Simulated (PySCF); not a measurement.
# C5H13As: NMR shifts, electronic excitations and K edges in gas and solvents

Aim: compute the NMR shifts, electronic excitations and K edges of C5H13As (`C[AsH]C(C)(C)C`), and see what a dielectric continuum does where one was used.

Computed with PySCF 2.14.0, with density-fitted response routines of our own, on a single molecule, in the gas phase or a continuum. Atoms are numbered from 0 throughout.

### 1 Starting geometry

19 atoms, charge 0, multiplicity 1; geometry from: GFN2-xTB. The atoms were then displaced at random by about 0.01 Å, so the start is not that level's minimum.

Bonds of the start (Å): C0–As1 2.01, As1–C2 2.03, C2–C3 1.51, C2–C4 1.51, C2–C5 1.52, C0–H6 1.08, C0–H7 1.07, C0–H8 1.08, As1–H9 1.52, C3–H10 1.07, C3–H11 1.12, C3–H12 1.10, C4–H13 1.10, C4–H14 1.10, C4–H15 1.09, C5–H16 1.09, C5–H17 1.10, C5–H18 1.09.

### 2 Optimising the geometry at PBE0-D3(BJ)/def2-SVP

Job settings and geometry (Å):

```
{"job": {"xc": "PBE0", "basis": "def2-SVP", "d3": "d3bj", "grid": 1, "shake": 0.01, "kind": "geom"}, "charge": 0, "multiplicity": 1}
C      2.536640    -0.355150     0.009700
As     1.231720     1.078310    -0.512540
C     -0.547280     0.168940    -0.130630
C     -0.796940    -0.785930    -1.272730
C     -1.594520     1.259970    -0.098600
C     -0.534690    -0.580010     1.196700
H      2.460420    -1.161680    -0.697510
H      2.360450    -0.694290     1.008340
H      3.527470     0.075030    -0.028830
H      1.286770     1.768160     0.842680
H     -0.087480    -1.579900    -1.313380
H     -1.799520    -1.257440    -1.130870
H     -0.862250    -0.242290    -2.230110
H     -2.601550     0.842030     0.062930
H     -1.399920     1.953860     0.727320
H     -1.589690     1.840890    -1.017620
H      0.163870    -1.413550     1.167520
H     -0.257430     0.080280     2.026900
H     -1.526800    -0.990160     1.411470
```

Command:

```bash
OMP_NUM_THREADS=1 python probes_run.py task.json out
```

One launch serves the whole session: the jobs run in the order shown.

Log:

```text
step   0  E = -2433.30842606  max force = 0.034537
step   1  E = -2433.31251259  max force = 0.006699
step   2  E = -2433.31265353  max force = 0.001239
step   3  E = -2433.31266549  max force = 0.000343
optimisation converged
```

Run time: 52 s. Hardware: 1 thread of AMD EPYC 7R43, shared host; peak memory 0.81 GiB.

Relaxation path:

| step | energy from step 0 (eV) | largest force component (eV/Å) |
| --- | --- | --- |
| 0 | 0.0000 | 1.7760 |
| 1 | -0.1112 | 0.3445 |
| 2 | -0.1150 | 0.0637 |
| 3 | -0.1154 | 0.0176 |

Distances of close pairs at the start and the end, largest changes first:

| bond | before (Å) | after (Å) | change (Å) |
| --- | --- | --- | --- |
| C0–As1 | 2.008 | 1.968 | -0.039 |
| C3–H10 | 1.066 | 1.101 | +0.036 |
| C0–H7 | 1.069 | 1.098 | +0.028 |
| As1–C2 | 2.034 | 2.009 | -0.025 |
| C0–H6 | 1.075 | 1.100 | +0.024 |
| C0–H8 | 1.081 | 1.099 | +0.019 |
| C2–C3 | 1.509 | 1.527 | +0.018 |
| C2–C4 | 1.513 | 1.527 | +0.015 |

The end geometry stands in the next job.

| at the end point | value |
| --- | --- |
| point group (found at 0.08 Å tolerance) | C1 |
| rotational constants (GHz, main isotopes) | 3.182, 1.703, 1.499 |
| dipole moment (D) | 1.12 |

### 3 Shielding tensors: PBE0/pcSseg-1 in cyclohexane

Job settings and geometry (Å):

```
{"job": {"kind": "nmr", "xc": "PBE0", "basis": "pcSseg-1", "solvent": "cyclohexane", "pop": true}, "charge": 0, "multiplicity": 1}
C      2.434684    -0.437524    -0.088406
As     1.190991     0.999209    -0.601740
C     -0.574817     0.103820    -0.261513
C     -0.832682    -0.849853    -1.426516
C     -1.615984     1.221498    -0.260216
C     -0.613770    -0.651256     1.060683
H      2.359001    -1.255140    -0.819635
H      2.247736    -0.832794     0.918385
H      3.458988    -0.040344    -0.131828
H      1.231068     1.716473     0.748090
H     -0.099846    -1.671452    -1.452516
H     -1.833268    -1.307319    -1.331598
H     -0.792865    -0.329387    -2.396919
H     -2.630013     0.797972    -0.153975
H     -1.459524     1.922101     0.575546
H     -1.593638     1.800899    -1.196964
H      0.099005    -1.489280     1.079464
H     -0.387947     0.007878     1.913422
H     -1.620079    -1.076992     1.224532
```

Level: GIAO PBE0/pcSseg-1 NMR shielding, non-relativistic, IEF-PCM cyclohexane.

Log:

```text
coarse grid: 65368 points
cycle   1  E = -2433.3888135884  dE = -6.172e-01  |g| = 7.891e-01  |ddm| = 3.731e+00
cycle   2  E = -2433.3698851296  dE =  1.893e-02  |g| = 7.010e-01  |ddm| = 8.819e-01
cycle   3  E = -2433.4471997531  dE = -7.731e-02  |g| = 1.347e-01  |ddm| = 6.156e-01
cycle   4  E = -2433.4513497584  dE = -4.150e-03  |g| = 4.308e-02  |ddm| = 1.701e-01
cycle   5  E = -2433.4517786854  dE = -4.289e-04  |g| = 8.151e-03  |ddm| = 3.969e-02
cycle   6  E = -2433.4517953383  dE = -1.665e-05  |g| = 1.812e-03  |ddm| = 9.941e-03
cycle   7  E = -2433.4517960961  dE = -7.577e-07  |g| = 7.179e-04  |ddm| = 2.146e-03
final grid: 138952 points
cycle   8  E = -2433.4517237466  dE = -7.107e-08  |g| = 9.494e-04  |ddm| = 3.265e-03
cycle   9  E = -2433.4517235474  dE =  1.992e-07  |g| = 1.279e-03  |ddm| = 2.011e-03
cycle  10  E = -2433.4517239841  dE = -4.367e-07  |g| = 1.036e-04  |ddm| = 1.181e-03
cycle  11  E = -2433.4517239866  dE = -2.497e-09  |g| = 1.388e-05  |ddm| = 9.774e-05
cycle  12  E = -2433.4517239867  dE = -4.275e-11  |g| = 5.149e-06  |ddm| = 1.903e-05
converged SCF energy = -2433.4517239867

GIAO shielding tensors (ppm)
atom      isotropic    diamagn.    paramagn.     s11        s22        s33       span
  0 C      182.672     248.982     -66.311    170.712    187.478    189.826     19.114
  1 As    1417.389    2875.944   -1458.555   1282.268   1339.228   1630.672    348.404
  2 C      152.824     243.975     -91.151    145.644    150.027    162.801     17.156
  3 C      156.111     247.578     -91.467    138.653    144.681    185.000     46.347
  4 C      152.612     247.056     -94.444    134.355    138.057    185.423     51.068
  5 C      152.131     247.863     -95.732    129.458    144.112    182.821     53.363
  6 H       30.651      30.211       0.440     25.310     28.760     37.884     12.574
  7 H       29.859      30.842      -0.984     24.070     28.545     36.961     12.891
  8 H       30.492      28.222       2.270     24.752     27.023     39.701     14.949
  9 H       28.036      31.388      -3.352     21.882     24.712     37.513     15.630
 10 H       30.146      31.348      -1.202     25.191     29.288     35.959     10.768
 11 H       30.398      30.494      -0.096     26.611     27.460     37.122     10.511
 12 H       30.130      30.725      -0.595     25.743     27.863     36.783     11.040
 13 H       30.192      30.205      -0.013     26.323     27.127     37.125     10.802
 14 H       30.098      30.655      -0.557     25.680     28.057     36.556     10.876
 15 H       29.936      30.461      -0.524     25.641     27.934     36.233     10.592
 16 H       29.647      32.136      -2.489     24.780     29.453     34.708      9.929
 17 H       30.117      31.664      -1.547     25.797     27.916     36.639     10.842
 18 H       30.124      31.085      -0.961     26.129     27.321     36.922     10.794
```

Run time: 32 s. Hardware: 1 thread of AMD EPYC 7R43, shared host; peak memory 1 GiB.

Shifts follow as δ = σ(reference) − σ, with reference shieldings (ppm) from runs at the same level and on the same kind of geometry: 1H TMS 31.26, 13C TMS 184.8, 75As AsH3 1912. The references are single molecules in the same continuum. Shifts against hydride references such as AlH4− lie on their own scale. Atoms listed in one row are averaged.

| atoms | environment | σ (ppm) | δ (ppm) |
| --- | --- | --- | --- |
| C2 | fully substituted sp3 carbon bonded to As | 152.8 | 32.0 |
| C3, C4, C5 | methyl carbon | 153.6 | 31.2 |
| C0 | methyl carbon bonded to As | 182.7 | 2.1 |
| H9 | hydrogen on an arsenic bonded to 2 C | 28.04 | 3.22 |
| H10, H11, H12, H13, H14 and 4 more | hydrogen on a methyl carbon | 30.09 | 1.17 |
| H6, H7, H8 | hydrogen on a methyl carbon bonded to As | 30.33 | 0.92 |
| As1 | arsenic bonded to 2 C, H | 1417 | 495 |

Charges from the same density, by scheme (e):

| atoms | Mulliken | IAO | Hirshfeld | ESP fit |
| --- | --- | --- | --- | --- |
| C0 | -0.45 | -0.61 | -0.17 | -0.07 |
| As1 | 0.12 | 0.33 | 0.15 | -0.33 |
| C2 | -0.70 | -0.09 | -0.02 | 0.58 |
| C3, C4, C5 | -0.17 | -0.41 | -0.12 | -0.51 |

Mayer bond orders: C0–As1 1.03, As1–C2 0.94, C2–C3 0.99, C2–C4 1.00, C2–C5 0.99.

### 4 NMR shieldings: PBE0/pcSseg-1 in methanol

Same as in step 3 but for these lines:

```diff
@@ -1,2 +1,2 @@
-{"job": {"kind": "nmr", "xc": "PBE0", "basis": "pcSseg-1", "solvent": "cyclohexane", "pop": true}, "charge": 0, "multiplicity": 1}
+{"job": {"kind": "nmr", "xc": "PBE0", "basis": "pcSseg-1", "solvent": "methanol", "pop": false}, "charge": 0, "multiplicity": 1}
 C      2.434684    -0.437524    -0.088406
```

Level: GIAO PBE0/pcSseg-1 NMR shielding, non-relativistic, IEF-PCM methanol.

Log:

```text
coarse grid: 65368 points
cycle   1  E = -2433.3913119030  dE = -6.193e-01  |g| = 7.878e-01  |ddm| = 3.731e+00
cycle   2  E = -2433.3741391575  dE =  1.717e-02  |g| = 6.959e-01  |ddm| = 8.742e-01
cycle   3  E = -2433.4497173361  dE = -7.558e-02  |g| = 1.261e-01  |ddm| = 5.901e-01
cycle   4  E = -2433.4532376807  dE = -3.520e-03  |g| = 3.941e-02  |ddm| = 1.514e-01
cycle   5  E = -2433.4535953437  dE = -3.577e-04  |g| = 7.051e-03  |ddm| = 3.481e-02
cycle   6  E = -2433.4536077089  dE = -1.237e-05  |g| = 1.655e-03  |ddm| = 8.722e-03
cycle   7  E = -2433.4536083444  dE = -6.355e-07  |g| = 6.424e-04  |ddm| = 1.981e-03
final grid: 138952 points
cycle   8  E = -2433.4535361954  dE = -1.041e-07  |g| = 8.330e-04  |ddm| = 3.196e-03
cycle   9  E = -2433.4535360688  dE =  1.266e-07  |g| = 1.082e-03  |ddm| = 1.662e-03
cycle  10  E = -2433.4535363785  dE = -3.097e-07  |g| = 8.005e-05  |ddm| = 9.379e-04
cycle  11  E = -2433.4535363800  dE = -1.504e-09  |g| = 1.308e-05  |ddm| = 7.745e-05
cycle  12  E = -2433.4535363800  dE = -3.274e-11  |g| = 4.660e-06  |ddm| = 1.837e-05
converged SCF energy = -2433.4535363800

GIAO shielding tensors (ppm)
atom      isotropic    diamagn.    paramagn.     s11        s22        s33       span
  0 C      183.078     248.989     -65.912    171.072    187.857    190.304     19.232
  1 As    1422.967    2876.548   -1453.581   1292.464   1338.617   1637.820    345.356
  2 C      152.121     243.712     -91.591    144.851    148.688    162.825     17.974
  3 C      156.501     247.817     -91.316    138.916    145.138    185.451     46.534
  4 C      152.902     247.342     -94.440    134.726    138.178    185.802     51.076
  5 C      152.709     248.103     -95.394    130.348    144.512    183.268     52.919
  6 H       30.531      30.106       0.425     25.126     28.611     37.855     12.729
  7 H       29.796      30.774      -0.978     23.953     28.502     36.934     12.982
  8 H       30.462      28.127       2.335     24.655     26.976     39.754     15.099
  9 H       28.009      31.508      -3.499     21.855     24.633     37.539     15.684
 10 H       30.052      31.313      -1.261     25.087     29.199     35.869     10.782
 11 H       30.347      30.492      -0.145     26.529     27.407     37.105     10.576
 12 H       30.169      30.803      -0.634     25.763     27.920     36.824     11.060
 13 H       30.131      30.204      -0.073     26.239     27.065     37.090     10.851
 14 H       30.070      30.699      -0.629     25.661     28.029     36.521     10.860
 15 H       29.970      30.547      -0.577     25.664     27.978     36.269     10.605
 16 H       29.597      32.121      -2.523     24.712     29.390     34.689      9.977
 17 H       30.110      31.702      -1.592     25.777     27.903     36.650     10.873
 18 H       30.094      31.083      -0.990     26.077     27.292     36.913     10.836
```

Run time: 29 s. Hardware: 1 thread of AMD EPYC 7R43, shared host; peak memory 1 GiB.

Key values: δ C2 33.3, C3 31.4, C0 2.4, As1 493, H9 3.23, H10 1.18 ppm (means over like atoms).

### 5 Ultraviolet spectrum: CAM-B3LYP/def2-SVPD

Same as in step 4 but for these lines:

```diff
@@ -1,2 +1,2 @@
-{"job": {"kind": "nmr", "xc": "PBE0", "basis": "pcSseg-1", "solvent": "methanol", "pop": false}, "charge": 0, "multiplicity": 1}
+{"job": {"kind": "uv", "xc": "CAM-B3LYP", "basis": "def2-SVPD", "dynamic": true, "nstates": 6, "ntriplets": 0}, "charge": 0, "multiplicity": 1}
 C      2.434684    -0.437524    -0.088406
```

With the program's defaults for keys left out, this is: TDDFT CAM-B3LYP/def2-SVPD, vertical, gas phase, core orbitals frozen in the response.

Log:

```text
coarse grid: 65368 points
cycle   1  E = -2433.7866220730  dE = -4.205e-01  |g| = 3.616e-01  |ddm| = 8.535e+00
cycle   2  E = -2433.7998786381  dE = -1.326e-02  |g| = 2.935e-01  |ddm| = 1.486e+00
cycle   3  E = -2433.8173509550  dE = -1.747e-02  |g| = 3.872e-02  |ddm| = 7.523e-01
cycle   4  E = -2433.8176775743  dE = -3.266e-04  |g| = 2.064e-02  |ddm| = 1.364e-01
cycle   5  E = -2433.8177899507  dE = -1.124e-04  |g| = 3.805e-03  |ddm| = 5.480e-02
cycle   6  E = -2433.8177937272  dE = -3.777e-06  |g| = 9.162e-04  |ddm| = 1.120e-02
final grid: 138952 points
cycle   7  E = -2433.8177301442  dE = -2.257e-07  |g| = 8.710e-04  |ddm| = 2.017e-02
cycle   8  E = -2433.8177301181  dE =  2.615e-08  |g| = 9.607e-04  |ddm| = 5.407e-03
cycle   9  E = -2433.8177303552  dE = -2.371e-07  |g| = 5.861e-05  |ddm| = 2.189e-03
cycle  10  E = -2433.8177303562  dE = -1.020e-09  |g| = 2.121e-05  |ddm| = 2.059e-04
cycle  11  E = -2433.8177303564  dE = -1.874e-10  |g| = 1.151e-05  |ddm| = 1.160e-04
converged SCF energy = -2433.8177303564

Static polarisability (au): isotropic 95.020, principal 86.106 91.876 107.077

Singlet excitations
state   eV       nm        f      main configurations
  1   6.1049    203.1   0.04199   H->L 0.82, H->L+2 0.10
  2   6.3625    194.9   0.10240   H->L+1 0.74, H->L+2 0.17
  3   6.8532    180.9   0.17406   H->L+2 0.49, H->L+4 0.16, H->L+1 0.14
  4   7.3844    167.9   0.01632   H->L+3 0.35, H->L+4 0.29, H->L 0.11
  5   7.5443    164.3   0.02309   H-1->L 0.70, H-1->L+2 0.14
  6   7.7466    160.0   0.02689   H->L+3 0.45, H->L+4 0.40
```

It took 66 s on 1 thread of AMD EPYC 7R43, shared host; peak memory 1.3 GiB.

The orbitals next to the gap, with their largest atomic shares:

| orbital | eV | atoms |
| --- | --- | --- |
| HOMO−3 | -10.92 | C5 22 %, C2 21 %, C3 18 % |
| HOMO−2 | -10.48 | As1 26 %, C0 22 %, H9 19 % |
| HOMO−1 | -9.43 | As1 26 %, C2 22 %, C0 13 % |
| HOMO | -7.91 | As1 59 %, C2 12 %, C0 10 % |
| LUMO | 1.10 | As1 18 %, C0 14 %, C3 9 % |
| LUMO+1 | 1.47 | As1 19 %, C4 14 %, C0 14 % |
| LUMO+2 | 1.87 | As1 37 %, H9 8 %, H18 8 % |

With each of the 6 states as a Gaussian band of 0.4 eV half-width at 1/e, the curve within the window shown has maxima at 183 nm (ε 8,400) L/(mol cm). Beyond the last state computed it falls off for lack of states. The curve at chosen wavelengths:

```
 nm  ε (L/mol/cm)
154           857
157          1529
160          2158
163          2574
165          2770
168          3187
171          4059
174          5432
177          6923
180          8006
182          8351
185          8351
188          7987
191          7507
194          6985
197          6363
199          5860
202          4975
205          3996
208          3028
211          2166
214          1466
216          1097
219           681
222           403
225           227
```

Leading natural transition orbitals of singlet state 3: the hole lies on As1 61 %; C2 11 %; H9 9 %; the particle on As1 26 %; H9 18 %; H8, H15 about 10 % each.

Leading natural transition orbitals of singlet state 1: the hole lies on As1 58 %; C2 14 %; H9 7 %; the particle on As1 23 %; H9 22 %; H6 10 %.

Ground-state properties from the same run:

| property | computed |
| --- | --- |
| dipole moment (D) | 1.08 |
| polarisability (Å³) | 14.08 |
| HOMO–LUMO gap (eV) | 9.01 |
| −ε(HOMO) (eV) | 7.91 |
| C6 with itself (au) | 3503 |

The fields below are evaluated on a grid from the run's orbitals.

Frontier orbitals at CAM-B3LYP/def2-SVPD, with the share of their density that lies nearest to each atom:

| orbital | energy (eV) | lies on |
| --- | --- | --- |
| HOMO | -7.91 | As1 59 %; C2 12 %; H9 8 % |
| LUMO | 1.10 | H6, H9 about 11 % each; As1 10 %; 4 H atoms about 8 % each |

ELF in a plane through or near 6 of the atoms.

Ten even steps from ' ' (0.00) to '@' (1.00):
```
                                                        
                                                        
                                                        
                  ..++##++..      ::::                  
                  ++@@@@@@++    --@@@@##..              
                  ==@@@@@@**    %%@@@@@@--              
                  ..##@@@@==    %%@@@@%%::              
        --++==::::::--====::....++##******++..          
      ..##@@%%**++**==--==******%%--..@@@@@@++          
      ::##@@@@--::####==++%%++::@@##**@@@@@@##          
        --****::::++++::--**==..++==--**%%%%--          
          ..==@@@@%%--    --%%@@##::    ....            
          ..##@@@@@@::    ==++--==++::                  
          ..%%@@@@%%  ..%%@@##::--%%%%++                
            --%%##..  ==@@@@%%++++####++..              
                      ==@@%%**::..::--..                
                        ====..                          
                                                        
                                                        
                                                        
```
The map spans 12.0 Å across and 9.3 Å up, centred on the molecule. Atoms in the plane (x, y in Å): C0 (-2.5, 0.0), C2 (0.6, 0.0), C3 (0.7, -1.5), H6 (-2.5, -1.1), H13 (2.7, 0.4), H14 (1.7, 1.8).

On the surface of density 0.002 e/bohr³ the electrostatic potential runs from -0.89 V near As1 to 0.69 V near H6.

(Part 1 of 2 ends here.)
